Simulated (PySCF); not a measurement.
# C2H8BFSn: NMR shieldings, spin-spin couplings, relativistic core levels

Aim: compute the NMR shieldings, spin-spin couplings, relativistic core levels of C2H8BFSn (`B[C@H]([SnH3])CF`).

Computed with PySCF 2.14.0 and routines of our own; the level stands in each step. Atoms count from 0.

## (1) The system as given

13 atoms, charge 0, multiplicity 1; geometry from: GFN2-xTB.

## (2) Relaxing the molecule at PBE0-D3(BJ)/def2-SVP

The job: settings as JSON, then the geometry in Å.

```
{"job": {"xc": "PBE0", "basis": "def2-SVP", "d3": "d3bj", "grid": 1, "maxiter": 30, "shake": 0.01, "kind": "geom"}, "charge": 0, "multiplicity": 1}
B     -1.005830    -1.355920     0.441520
C     -0.456340    -0.185030    -0.417580
Sn     1.700950    -0.187970     0.031880
C     -0.963390     1.202660    -0.155870
F     -0.279590     2.153220    -0.843810
H     -1.537790    -1.093960     1.462150
H     -0.901590    -2.435050     0.069060
H     -0.457450    -0.365720    -1.494890
H      2.475490     0.951910    -0.900590
H      2.019880     0.209410     1.644210
H      2.412330    -1.673610    -0.243910
H     -0.942810     1.471090     0.911750
H     -2.058030     1.292090    -0.514240
```

The run is started by

```
$ OMP_NUM_THREADS=1 python heavy_run.py task.json out
```

The driver reads the jobs from task.json and runs them one after another.

The log of the run:

```text
step   0  E = -419.57709837  max force = 0.042462
step   1  E = -419.58530032  max force = 0.005514
step   2  E = -419.58615341  max force = 0.003226
step   3  E = -419.58642882  max force = 0.002738
step   4  E = -419.58706553  max force = 0.004520
step   5  E = -419.58726129  max force = 0.003777
step   6  E = -419.58755990  max force = 0.001652
step   7  E = -419.58765213  max force = 0.001109
step   8  E = -419.58779116  max force = 0.001625
step   9  E = -419.58788663  max force = 0.001505
step  10  E = -419.58794162  max force = 0.000870
step  11  E = -419.58798361  max force = 0.000817
step  12  E = -419.58800628  max force = 0.000841
step  13  E = -419.58801697  max force = 0.000651
step  14  E = -419.58802120  max force = 0.000316
optimisation converged
```

It took 1.7 min on 1 thread of Arm Neoverse V2, shared host; peak memory 0.53 GiB.

The steps of the relaxation:

```
step  energy from step 0 (eV)  largest force component (eV/Å)
   0                   0.0000                          2.1835
   1                  -0.2232                          0.2835
   2                  -0.2464                          0.1659
   3                  -0.2539                          0.1408
   4                  -0.2712                          0.2324
   5                  -0.2765                          0.1942
   6                  -0.2847                          0.0849
   7                  -0.2872                          0.0570
   8                  -0.2910                          0.0836
   9                  -0.2936                          0.0774
  10                  -0.2951                          0.0447
  11                  -0.2962                          0.0420
  12                  -0.2968                          0.0432
  13                  -0.2971                          0.0335
  14                  -0.2972                          0.0162
```

Distances of close pairs at the start and the end, largest changes first:

```
   bond  before (Å)  after (Å)  change (Å)
  B0–H6       1.146      1.210      +0.063
 C3–H12       1.155      1.104      -0.052
 C1–Sn2       2.204      2.252      +0.048
Sn2–H10       1.670      1.712      +0.042
 Sn2–H8       1.664      1.705      +0.041
  B0–H5       1.180      1.214      +0.034
  B0–C1       1.553      1.519      -0.034
  C3–F4       1.358      1.386      +0.028
```

The end geometry stands in the next job.

```
                         at the end point                value
  point group (found at 0.08 Å tolerance)                   C1
rotational constants (GHz, main isotopes)  3.929, 1.847, 1.347
                        dipole moment (D)                 0.25
```

## (3) NMR shieldings: PBE0/pcJ-1 Sn:dyall-v2z, spin–orbit

The job: settings as JSON, then the geometry in Å.

```
{"job": {"kind": "hnmr", "xc": "PBE0", "basis": {"default": "pcJ-1", "Sn": "dyall-v2z"}, "rel": "so"}, "charge": 0, "multiplicity": 1}
B     -0.888165    -1.344695     0.267287
C     -0.536987    -0.090855    -0.514703
Sn     1.631415    -0.245780     0.072752
C     -0.997481     1.266186    -0.064973
F     -0.091077     2.256318    -0.411699
H     -1.178964    -1.264415     1.443489
H     -0.804657    -2.437325    -0.245170
H     -0.477642    -0.180682    -1.610265
H      2.482313     0.348070    -1.280620
H      1.860607     0.717338     1.462250
H      2.102644    -1.861260     0.390143
H     -1.136071     1.296844     1.028752
H     -1.957459     1.523377    -0.544837
```

With the program's defaults for keys left out, this is: PBE0/pcJ-1 Sn:dyall-v2z GIAO NMR shielding, X2C with spin-orbit coupling, screened-nuclear two-electron part, Gaussian nuclei, gas phase.

The log of the run:

```text
spin-free SCF
coarse grid: 48648 points
cycle   1  E = -6381.7683264708  dE = -3.044e-02  |g| = 5.253e-01  |ddm| = 2.858e+00
cycle   2  E = -6381.7440816869  dE =  2.424e-02  |g| = 6.620e-01  |ddm| = 7.950e-01
cycle   3  E = -6381.8144901992  dE = -7.041e-02  |g| = 5.773e-02  |ddm| = 4.558e-01
cycle   4  E = -6381.8147851999  dE = -2.950e-04  |g| = 3.078e-02  |ddm| = 5.910e-02
cycle   5  E = -6381.8150249213  dE = -2.397e-04  |g| = 8.071e-03  |ddm| = 3.336e-02
cycle   6  E = -6381.8150357573  dE = -1.084e-05  |g| = 1.818e-03  |ddm| = 6.280e-03
cycle   7  E = -6381.8150365487  dE = -7.913e-07  |g| = 4.471e-04  |ddm| = 1.825e-03
final grid: 102248 points
cycle   8  E = -6381.8156882591  dE = -2.822e-06  |g| = 3.017e-03  |ddm| = 1.560e-03
cycle   9  E = -6381.8156881854  dE =  7.368e-08  |g| = 7.878e-04  |ddm| = 1.074e-03
cycle  10  E = -6381.8156881196  dE =  6.583e-08  |g| = 9.502e-04  |ddm| = 1.336e-03
cycle  11  E = -6381.8156883374  dE = -2.178e-07  |g| = 7.359e-05  |ddm| = 7.284e-04
cycle  12  E = -6381.8156883384  dE = -1.031e-09  |g| = 4.802e-06  |ddm| = 5.879e-05
converged SCF energy = -6381.8156883384
two-component SCF
cycle   1  E = -6381.1676635724  dE = -6.381e+03  |FDS-SDF| = 9.771e+01
cycle   2  E = -6382.6514277999  dE = -1.484e+00  |FDS-SDF| = 3.260e-01
cycle   3  E = -6382.6518943683  dE = -4.666e-04  |FDS-SDF| = 1.099e-02
cycle   4  E = -6382.6518993016  dE = -4.933e-06  |FDS-SDF| = 6.445e-03
cycle   5  E = -6382.6519008604  dE = -1.559e-06  |FDS-SDF| = 1.350e-03
cycle   6  E = -6382.6519010319  dE = -1.715e-07  |FDS-SDF| = 2.837e-04
cycle   7  E = -6382.6519010462  dE = -1.433e-08  |FDS-SDF| = 7.223e-05
converged, E = -6382.6519010462

Field gradients (au) and densities at the nuclei (bohr^-3)
atom        Vxx        Vyy        Vzz        centre      nuclear mean
  0 B     -0.2370    -0.2561     0.4931         70.918         70.918
  1 C     -0.0022    -0.2734     0.2756        125.823        125.821
  2 Sn    -0.7600    -0.9727     1.7327     188487.149     183407.086
  3 C     -0.2149    -0.3075     0.5224        125.780        125.777
  4 F     -1.3964    -1.5388     2.9352        449.520        449.501
  5 H     -0.0869    -0.1066     0.1936          0.453          0.453
  6 H     -0.0884    -0.1092     0.1976          0.454          0.454
  7 H     -0.1319    -0.1545     0.2863          0.467          0.467
  8 H     -0.0556    -0.0588     0.1143          0.389          0.389
  9 H     -0.0555    -0.0588     0.1142          0.390          0.390
 10 H     -0.0555    -0.0565     0.1120          0.390          0.390
 11 H     -0.1251    -0.1413     0.2664          0.481          0.481
 12 H     -0.1251    -0.1432     0.2683          0.480          0.480
without picture change
  2 Sn                           1.8987                    399742.995

Core orbital energies (eV)
atom   shell        mean    spread
  2 Sn 1s       -29054.823   0.000
  2 Sn 2s        -4409.935   0.000
  2 Sn 3s         -861.470   0.000
  2 Sn 4s         -140.797   0.000
  2 Sn 5s          -15.571   0.000
  2 Sn 2p1/2     -4116.015   0.000
  2 Sn 2p3/2     -3885.800   0.009
  2 Sn 3p1/2      -741.891   0.000
  2 Sn 3p3/2      -699.378   0.029
  2 Sn 4p1/2      -100.512   0.000
  2 Sn 4p3/2       -92.839   0.046
  2 Sn 3d3/2      -488.663   0.029
  2 Sn 3d5/2      -480.022   0.038
  2 Sn 4d3/2       -29.478   0.044
  2 Sn 4d5/2       -28.408   0.105

Shielding tensors (ppm)
atom      isotropic    diamagn.    paramagn.     s11        s22        s33       span
  0 B        45.60      191.43     -145.83     -19.69      22.46     134.03     153.72
  1 C       119.78      253.65     -133.87      50.01     136.68     172.66     122.64
  2 Sn     3864.59     4733.09     -868.50    3721.38    3862.35    4010.04     288.66
  3 C        97.55      240.37     -142.82      59.33      85.88     147.45      88.12
  4 F       381.41      472.35      -90.94     309.30     367.48     467.45     158.15
  5 H        25.36       29.45       -4.09      19.75      25.84      30.48      10.73
  6 H        25.38       29.41       -4.04      20.33      25.31      30.48      10.15
  7 H        27.07       31.64       -4.57      23.16      24.51      33.55      10.39
  8 H        27.09       27.71       -0.62      19.37      20.67      41.23      21.86
  9 H        26.68       27.91       -1.23      17.96      20.63      41.44      23.49
 10 H        27.25       27.38       -0.13      19.63      20.75      41.37      21.74
 11 H        26.58       29.06       -2.47      22.32      25.94      31.49       9.17
 12 H        26.17       28.00       -1.84      21.36      25.87      31.26       9.90
```

Run time: 4.6 min. Hardware: 1 thread of Arm Neoverse V2, shared host; peak memory 1.8 GiB.

Key values:

```
                       quantity       value
energy from spin-orbit coupling  -0.8362 Eh
```

## (4) Spin-spin couplings: PBE0/pcJ-1 Sn:dyall-v2z, spin–orbit

The job, as its differences from that of step 3:

```diff
@@ -1,2 +1,2 @@
-{"job": {"kind": "hnmr", "xc": "PBE0", "basis": {"default": "pcJ-1", "Sn": "dyall-v2z"}, "rel": "so"}, "charge": 0, "multiplicity": 1}
+{"job": {"kind": "hj", "xc": "PBE0", "basis": {"default": "pcJ-1", "Sn": "dyall-v2z"}, "rel": "so", "atoms": [2]}, "charge": 0, "multiplicity": 1}
 B     -0.888165    -1.344695     0.267287
```

With the program's defaults for keys left out, this is: PBE0/pcJ-1 Sn:dyall-v2z indirect spin-spin coupling, X2C with spin-orbit coupling, screened-nuclear two-electron part, Gaussian nuclei, gas phase.

The log of the run:

```text
spin-free SCF
coarse grid: 48648 points
cycle   1  E = -6381.7683264708  dE = -3.044e-02  |g| = 5.253e-01  |ddm| = 2.858e+00
cycle   2  E = -6381.7440816869  dE =  2.424e-02  |g| = 6.620e-01  |ddm| = 7.950e-01
cycle   3  E = -6381.8144901992  dE = -7.041e-02  |g| = 5.773e-02  |ddm| = 4.558e-01
cycle   4  E = -6381.8147851999  dE = -2.950e-04  |g| = 3.078e-02  |ddm| = 5.910e-02
cycle   5  E = -6381.8150249213  dE = -2.397e-04  |g| = 8.071e-03  |ddm| = 3.336e-02
cycle   6  E = -6381.8150357573  dE = -1.084e-05  |g| = 1.818e-03  |ddm| = 6.280e-03
cycle   7  E = -6381.8150365487  dE = -7.913e-07  |g| = 4.471e-04  |ddm| = 1.825e-03
final grid: 102248 points
cycle   8  E = -6381.8156882591  dE = -2.822e-06  |g| = 3.017e-03  |ddm| = 1.560e-03
cycle   9  E = -6381.8156881854  dE =  7.368e-08  |g| = 7.878e-04  |ddm| = 1.074e-03
cycle  10  E = -6381.8156881196  dE =  6.583e-08  |g| = 9.502e-04  |ddm| = 1.336e-03
cycle  11  E = -6381.8156883374  dE = -2.178e-07  |g| = 7.359e-05  |ddm| = 7.284e-04
cycle  12  E = -6381.8156883384  dE = -1.031e-09  |g| = 4.802e-06  |ddm| = 5.879e-05
converged SCF energy = -6381.8156883384
two-component SCF
cycle   1  E = -6381.1676635724  dE = -6.381e+03  |FDS-SDF| = 9.771e+01
cycle   2  E = -6382.6514277999  dE = -1.484e+00  |FDS-SDF| = 3.260e-01
cycle   3  E = -6382.6518943683  dE = -4.666e-04  |FDS-SDF| = 1.099e-02
cycle   4  E = -6382.6518993016  dE = -4.933e-06  |FDS-SDF| = 6.445e-03
cycle   5  E = -6382.6519008604  dE = -1.559e-06  |FDS-SDF| = 1.350e-03
cycle   6  E = -6382.6519010319  dE = -1.715e-07  |FDS-SDF| = 2.837e-04
cycle   7  E = -6382.6519010462  dE = -1.433e-08  |FDS-SDF| = 7.223e-05
converged, E = -6382.6519010462

Indirect spin-spin couplings
  i        j     bonds      J/Hz   K/1e19 T2/J   anisotropy/Hz
  2 119Sn   0  11B    2       36.50      -25.25       -26.5
  2 119Sn   1  13C    1        3.46       -3.06      -357.2
  2 119Sn   3  13C    2       36.93      -32.60        20.3
  2 119Sn   4  19F    3     -203.27       47.94      -105.0
  2 119Sn   5   1H    3       13.85       -3.08       -14.7
  2 119Sn   6   1H    3       13.01       -2.89       -14.3
  2 119Sn   7   1H    2       73.72      -16.37       -56.2
  2 119Sn   8   1H    1    -2164.36      480.50      -515.0
  2 119Sn   9   1H    1    -2093.76      464.83      -520.9
  2 119Sn  10   1H    1    -1804.16      400.54      -555.3
  2 119Sn  11   1H    3      -18.99        4.22        -7.5
  2 119Sn  12   1H    3     -102.11       22.67       -33.1
```

It took 4 min on 1 thread of Arm Neoverse V2, shared host; peak memory 1.4 GiB.

Key values:

```
                       quantity       value
energy from spin-orbit coupling  -0.8362 Eh
```

## (5) Relativistic core levels: PBE0/pcJ-1 Sn:dyall-v2z, spin–orbit

The job, as its differences from that of step 4:

```diff
@@ -1,2 +1,2 @@
-{"job": {"kind": "hj", "xc": "PBE0", "basis": {"default": "pcJ-1", "Sn": "dyall-v2z"}, "rel": "so", "atoms": [2]}, "charge": 0, "multiplicity": 1}
+{"job": {"kind": "hxps", "xc": "PBE0", "basis": {"default": "pcJ-1", "Sn": "dyall-v2z"}, "rel": "so", "holes": [[2, "3d"]]}, "charge": 0, "multiplicity": 1}
 B     -0.888165    -1.344695     0.267287
```

With the program's defaults for keys left out, this is: PBE0/pcJ-1 Sn:dyall-v2z core ionisation, delta-SCF with one localised hole, X2C with spin-orbit coupling, screened-nuclear two-electron part, Gaussian nuclei, gas phase.

The log of the run:

```text
spin-free SCF
coarse grid: 48648 points
cycle   1  E = -6381.7683264708  dE = -3.044e-02  |g| = 5.253e-01  |ddm| = 2.858e+00
cycle   2  E = -6381.7440816869  dE =  2.424e-02  |g| = 6.620e-01  |ddm| = 7.950e-01
cycle   3  E = -6381.8144901992  dE = -7.041e-02  |g| = 5.773e-02  |ddm| = 4.558e-01
cycle   4  E = -6381.8147851999  dE = -2.950e-04  |g| = 3.078e-02  |ddm| = 5.910e-02
cycle   5  E = -6381.8150249213  dE = -2.397e-04  |g| = 8.071e-03  |ddm| = 3.336e-02
cycle   6  E = -6381.8150357573  dE = -1.084e-05  |g| = 1.818e-03  |ddm| = 6.280e-03
cycle   7  E = -6381.8150365487  dE = -7.913e-07  |g| = 4.471e-04  |ddm| = 1.825e-03
final grid: 102248 points
cycle   8  E = -6381.8156882591  dE = -2.822e-06  |g| = 3.017e-03  |ddm| = 1.560e-03
cycle   9  E = -6381.8156881854  dE =  7.368e-08  |g| = 7.878e-04  |ddm| = 1.074e-03
cycle  10  E = -6381.8156881196  dE =  6.583e-08  |g| = 9.502e-04  |ddm| = 1.336e-03
cycle  11  E = -6381.8156883374  dE = -2.178e-07  |g| = 7.359e-05  |ddm| = 7.284e-04
cycle  12  E = -6381.8156883384  dE = -1.031e-09  |g| = 4.802e-06  |ddm| = 5.879e-05
converged SCF energy = -6381.8156883384
two-component SCF
cycle   1  E = -6381.1676635724  dE = -6.381e+03  |FDS-SDF| = 9.771e+01
cycle   2  E = -6382.6514277999  dE = -1.484e+00  |FDS-SDF| = 3.260e-01
cycle   3  E = -6382.6518943683  dE = -4.666e-04  |FDS-SDF| = 1.099e-02
cycle   4  E = -6382.6518993016  dE = -4.933e-06  |FDS-SDF| = 6.445e-03
cycle   5  E = -6382.6519008604  dE = -1.559e-06  |FDS-SDF| = 1.350e-03
cycle   6  E = -6382.6519010319  dE = -1.715e-07  |FDS-SDF| = 2.837e-04
cycle   7  E = -6382.6519010462  dE = -1.433e-08  |FDS-SDF| = 7.223e-05
converged, E = -6382.6519010462

Field gradients (au) and densities at the nuclei (bohr^-3)
atom        Vxx        Vyy        Vzz        centre      nuclear mean
  0 B     -0.2370    -0.2561     0.4931         70.918         70.918
  1 C     -0.0022    -0.2734     0.2756        125.823        125.821
  2 Sn    -0.7600    -0.9727     1.7327     188487.149     183407.086
  3 C     -0.2149    -0.3075     0.5224        125.780        125.777
  4 F     -1.3964    -1.5388     2.9352        449.520        449.501
  5 H     -0.0869    -0.1066     0.1936          0.453          0.453
  6 H     -0.0884    -0.1092     0.1976          0.454          0.454
  7 H     -0.1319    -0.1545     0.2863          0.467          0.467
  8 H     -0.0556    -0.0588     0.1143          0.389          0.389
  9 H     -0.0555    -0.0588     0.1142          0.390          0.390
 10 H     -0.0555    -0.0565     0.1120          0.390          0.390
 11 H     -0.1251    -0.1413     0.2664          0.481          0.481
 12 H     -0.1251    -0.1432     0.2683          0.480          0.480
without picture change
  2 Sn                           1.8987                    399742.995

Core orbital energies (eV)
atom   shell        mean    spread
  2 Sn 1s       -29054.823   0.000
  2 Sn 2s        -4409.935   0.000
  2 Sn 3s         -861.470   0.000
  2 Sn 4s         -140.797   0.000
  2 Sn 5s          -15.571   0.000
  2 Sn 2p1/2     -4116.015   0.000
  2 Sn 2p3/2     -3885.800   0.009
  2 Sn 3p1/2      -741.891   0.000
  2 Sn 3p3/2      -699.378   0.029
  2 Sn 4p1/2      -100.512   0.000
  2 Sn 4p3/2       -92.839   0.046
  2 Sn 3d3/2      -488.663   0.029
  2 Sn 3d5/2      -480.022   0.038
  2 Sn 4d3/2       -29.478   0.044
  2 Sn 4d5/2       -28.408   0.105

hole in 3d5/2 of atom 2
cycle   1  E = -6363.9488995398  dE = -6.364e+03  |FDS-SDF| = 4.390e+00
cycle   2  E = -6364.0585775515  dE = -1.097e-01  |FDS-SDF| = 3.600e+00
cycle   3  E = -6364.6192014559  dE = -5.606e-01  |FDS-SDF| = 1.776e-01
cycle   4  E = -6364.6220694501  dE = -2.868e-03  |FDS-SDF| = 9.434e-02
cycle   5  E = -6364.6238276378  dE = -1.758e-03  |FDS-SDF| = 2.440e-02
cycle   6  E = -6364.6239525330  dE = -1.249e-04  |FDS-SDF| = 3.800e-03
cycle   7  E = -6364.6239545540  dE = -2.021e-06  |FDS-SDF| = 1.481e-03
cycle   8  E = -6364.6239548976  dE = -3.435e-07  |FDS-SDF| = 3.019e-04
cycle   9  E = -6364.6239549225  dE = -2.490e-08  |FDS-SDF| = 5.473e-05
converged, E = -6364.6239549225

Core binding energies (eV)
atom   line    delta-SCF   -orbital   splitting
  2 Sn 3d5/2     490.555     480.02     8.641
```

It took 3 min on 1 thread of Arm Neoverse V2, shared host; peak memory 1.6 GiB.

Key values:

```
                       quantity       value
energy from spin-orbit coupling  -0.8362 Eh
```

## (6) NMR shieldings: PBE0/pcJ-1 Sn:dyall-v2z, spin-free

The job, as its differences from that of step 5:

```diff
@@ -1,2 +1,2 @@
-{"job": {"kind": "hxps", "xc": "PBE0", "basis": {"default": "pcJ-1", "Sn": "dyall-v2z"}, "rel": "so", "holes": [[2, "3d"]]}, "charge": 0, "multiplicity": 1}
+{"job": {"kind": "hnmr", "xc": "PBE0", "basis": {"default": "pcJ-1", "Sn": "dyall-v2z"}, "rel": "sf"}, "charge": 0, "multiplicity": 1}
 B     -0.888165    -1.344695     0.267287
```

With the program's defaults for keys left out, this is: PBE0/pcJ-1 Sn:dyall-v2z GIAO NMR shielding, spin-free X2C, Gaussian nuclei, gas phase.

The log of the run:

```text
spin-free SCF
coarse grid: 48648 points
cycle   1  E = -6381.7683264708  dE = -3.044e-02  |g| = 5.253e-01  |ddm| = 2.858e+00
cycle   2  E = -6381.7440816869  dE =  2.424e-02  |g| = 6.620e-01  |ddm| = 7.950e-01
cycle   3  E = -6381.8144901992  dE = -7.041e-02  |g| = 5.773e-02  |ddm| = 4.558e-01
cycle   4  E = -6381.8147851999  dE = -2.950e-04  |g| = 3.078e-02  |ddm| = 5.910e-02
cycle   5  E = -6381.8150249213  dE = -2.397e-04  |g| = 8.071e-03  |ddm| = 3.336e-02
cycle   6  E = -6381.8150357573  dE = -1.084e-05  |g| = 1.818e-03  |ddm| = 6.280e-03
cycle   7  E = -6381.8150365487  dE = -7.913e-07  |g| = 4.471e-04  |ddm| = 1.825e-03
final grid: 102248 points
cycle   8  E = -6381.8156882591  dE = -2.822e-06  |g| = 3.017e-03  |ddm| = 1.560e-03
cycle   9  E = -6381.8156881854  dE =  7.368e-08  |g| = 7.878e-04  |ddm| = 1.074e-03
cycle  10  E = -6381.8156881196  dE =  6.583e-08  |g| = 9.502e-04  |ddm| = 1.336e-03
cycle  11  E = -6381.8156883374  dE = -2.178e-07  |g| = 7.359e-05  |ddm| = 7.284e-04
cycle  12  E = -6381.8156883384  dE = -1.031e-09  |g| = 4.802e-06  |ddm| = 5.879e-05
converged SCF energy = -6381.8156883384
check of the scalar solution
cycle   1  E = -6381.8156883384  dE = -6.382e+03  |FDS-SDF| = 4.802e-06
cycle   2  E = -6381.8156883383  dE =  4.547e-11  |FDS-SDF| = 5.060e-06
converged, E = -6381.8156883383

Field gradients (au) and densities at the nuclei (bohr^-3)
atom        Vxx        Vyy        Vzz        centre      nuclear mean
  0 B     -0.2370    -0.2561     0.4931         70.918         70.918
  1 C     -0.0021    -0.2732     0.2753        125.823        125.820
  2 Sn    -0.7592    -0.9715     1.7307     188374.646     183294.490
  3 C     -0.2149    -0.3075     0.5224        125.780        125.777
  4 F     -1.3963    -1.5388     2.9351        449.520        449.501
  5 H     -0.0869    -0.1066     0.1936          0.453          0.453
  6 H     -0.0884    -0.1092     0.1976          0.454          0.454
  7 H     -0.1319    -0.1545     0.2863          0.467          0.467
  8 H     -0.0556    -0.0588     0.1144          0.390          0.390
  9 H     -0.0555    -0.0588     0.1143          0.391          0.391
 10 H     -0.0555    -0.0566     0.1121          0.390          0.390
 11 H     -0.1251    -0.1413     0.2664          0.481          0.481
 12 H     -0.1251    -0.1432     0.2683          0.480          0.480
without picture change
  2 Sn                           1.8996                    399755.475

Core orbital energies (eV)
atom   shell        mean    spread
  2 Sn 1s       -29056.137   0.000
  2 Sn 2s        -4410.227   0.000
  2 Sn 3s         -861.551   0.000
  2 Sn 4s         -140.816   0.000
  2 Sn 5s          -15.574   0.000
  2 Sn 2p        -3959.770   0.014
  2 Sn 3p         -713.076   0.046
  2 Sn 4p          -95.307   0.070
  2 Sn 3d         -483.512   0.041
  2 Sn 4d          -28.841   0.157

Shielding tensors (ppm)
atom      isotropic    diamagn.    paramagn.     s11        s22        s33       span
  0 B        45.10      191.96     -146.86     -19.79      21.54     133.54     153.33
  1 C       117.44      254.57     -137.14      48.01     133.06     171.23     123.22
  2 Sn     3034.14     5136.70    -2102.56    2876.90    3045.36    3180.14     303.24
  3 C        96.03      241.27     -145.24      57.51      84.16     146.43      88.92
  4 F       377.98      475.48      -97.50     306.23     364.29     463.40     157.17
  5 H        25.34       29.45       -4.11      19.63      25.87      30.52      10.88
  6 H        25.31       29.40       -4.09      20.17      25.27      30.49      10.32
  7 H        27.19       31.63       -4.44      23.26      24.74      33.57      10.30
  8 H        26.75       27.84       -1.09      18.47      19.85      41.92      23.46
  9 H        26.97       27.99       -1.02      18.53      20.17      42.21      23.68
 10 H        27.06       27.56       -0.49      18.74      20.29      42.16      23.42
 11 H        26.57       29.05       -2.48      22.30      25.91      31.49       9.19
 12 H        26.20       28.02       -1.82      21.30      25.97      31.32      10.02
```

Wall time 98 s (1 thread of Arm Neoverse V2, shared host); peak memory 1.5 GiB.

(Continued in part 2 of 2.)
